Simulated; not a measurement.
# HCl (hydrogen chloride) at BLYP/3-21G

What is the electronic atomisation energy of HCl (hydrogen chloride) at BLYP/3-21G? 

Program for the calculation: unnamed code.

56 further runs of the same task are left out: 2 that didn't finish, 54 set aside as unsound or not needed.

### 1 The molecule

HCl: 2 atoms, total charge 0, spin state singlet. SMILES: `Cl`. Geometry: relaxed at PBE0-D4/def2-TZVP.

Bond lengths: Cl1–H2 1.279 Å.

### 2 A single-point energy at BLYP/3-21G

Input file input.yaml:

```yaml
basis:
  gaussian:
    orbitals: 3-21G.json
crystal:
  periodic: [false, false, false]
  atoms:
    - {symbol: Cl, position_ang: [0.546000, -0.178500, 0.280800]}
    - {symbol: H, position_ang: [-0.546000, 0.178500, -0.280800]}
hamiltonian:
  xc: {name: BLYP}
accuracy: high
```

The basis set 3-21G is read from a file made from the Basis Set Exchange's data (not shown).

The run is started by

```bash
$ dft run input.yaml --threads 1 --pin off --max-ram 2610MiB --events-out events.jsonl --progress --plain --runs-dir runs
```

The program printed:

```text
Warning: RAYON_NUM_THREADS=1 ignored (pool sized by the plan → 1); use --threads N
Functional definition: BLYP
  name "BLYP"
  parameter beta = 0.0042
  parameter a = 0.04918
  parameter b = 0.132
  parameter c = 0.2533
  parameter d = 0.349
  exchange = b88_x(beta = beta)
  correlation = lyp_c(a = a, b = b, c = c, d = d)
258 factors; integrals over basis functions are off by at most 4.2e-9 eV
mean field evaluation 1: about -12477.6850 eV, gradient 1.1e1 eV
mean field evaluation 2: about -12477.5180 eV, gradient 1.4e1 eV
mean field evaluation 4: about -12478.0535 eV, gradient 2.2e-1 eV
mean field evaluation 8: about -12478.0451 eV, gradient 9.5e-4 eV
mean field -12478.04512600 eV, -458.5597004578 hartree, gradient 2.4e-8 eV, S^2 0.000000; 0 other end points of the search recorded, 0 dependent functions left out
reference -12478.04515749 eV, -458.5597016148 hartree; 9, 9 occupied and 6, 6 virtual orbitals, 258 factors
Total energy: -12478.04515749 eV, -458.5597016148 hartree
```

Run time: 0.32 s. Hardware: 1 thread of Arm Neoverse V2, shared host.

### 3 The Cl atom, same level

Input file job.yaml:

```yaml
crystal:
  periodic: [false, false, false]
  atoms:
    - {symbol: Cl, position_ang: [0.000000, 0.000000, 0.000000]}
basis:
  gaussian:
    orbitals: 3-21G.json
magnetization:
  spin_polarized: true
  initial_magnetization: 1
hamiltonian:
  xc: {name: BLYP}
accuracy: high
```

The basis set 3-21G is read from a file made from the Basis Set Exchange's data (not shown).

The run is started by

```bash
$ dft run job.yaml --threads 1 --pin off --max-ram 2610MiB --events-out events.jsonl --progress --plain --runs-dir runs
```

The program printed, cut to the lines that bear on the results:

```text
Warning: RAYON_NUM_THREADS=1 ignored (pool sized by the plan → 1); use --threads N
[... 9 set-up lines as earlier in the session ...]
77 factors; integrals over basis functions are off by at most 2.5e-9 eV
mean field evaluation 1: about -12460.6262 eV, gradient 2.6e0 eV
mean field evaluation 2: about -12460.6415 eV, gradient 2.2e0 eV
mean field evaluation 4: about -12460.6665 eV, gradient 2.7e-2 eV
mean field evaluation 8: about -12460.6664 eV, gradient 1.8e-4 eV
mean field evaluation 16: about -12460.6664 eV, gradient 8.7e-3 eV
mean field -12460.66635797 eV, -457.9210425123 hartree, gradient 3.3e-8 eV, S^2 0.750166; 1 other end points of the search recorded, 0 dependent functions left out
reference -12460.66638808 eV, -457.9210436188 hartree; 9, 8 occupied and 4, 5 virtual orbitals, 77 factors
Total energy: -12460.66638808 eV, -457.9210436188 hartree
```

It took 0.52 s on 1 thread of Arm Neoverse V2, shared host.

### 4 The H atom at the same level

Input file job.yaml:

```yaml
crystal:
  periodic: [false, false, false]
  atoms:
    - {symbol: H, position_ang: [0.000000, 0.000000, 0.000000]}
basis:
  gaussian: {orbitals: 3-21G.json}
hamiltonian: {xc: {name: BLYP}}
accuracy: high
magnetization: {spin_polarized: true, initial_magnetization: 1}
```

The basis set 3-21G is read from a file made from the Basis Set Exchange's data (not shown).

Run the same way, it converges to -0.49219 Eh (log not shown).

### 5 Results

Level: BLYP/3-21G.

| quantity | value |
| --- | --- |
| molecule: total energy | -458.55970 Eh |
| Cl atom: total energy | -457.92104 Eh |
| Cl atom: ⟨S²⟩ | 0.750 |
| H atom: total energy | -0.49219 Eh |
| H atom: ⟨S²⟩ | 0.750 |
| electronic atomisation energy | 3.985 eV |

Taking the molecule apart into free atoms costs 3.99 eV (385 kJ/mol), before zero-point energy and without spin-orbit coupling. The basis has no polarisation functions, which makes bonds too weak.
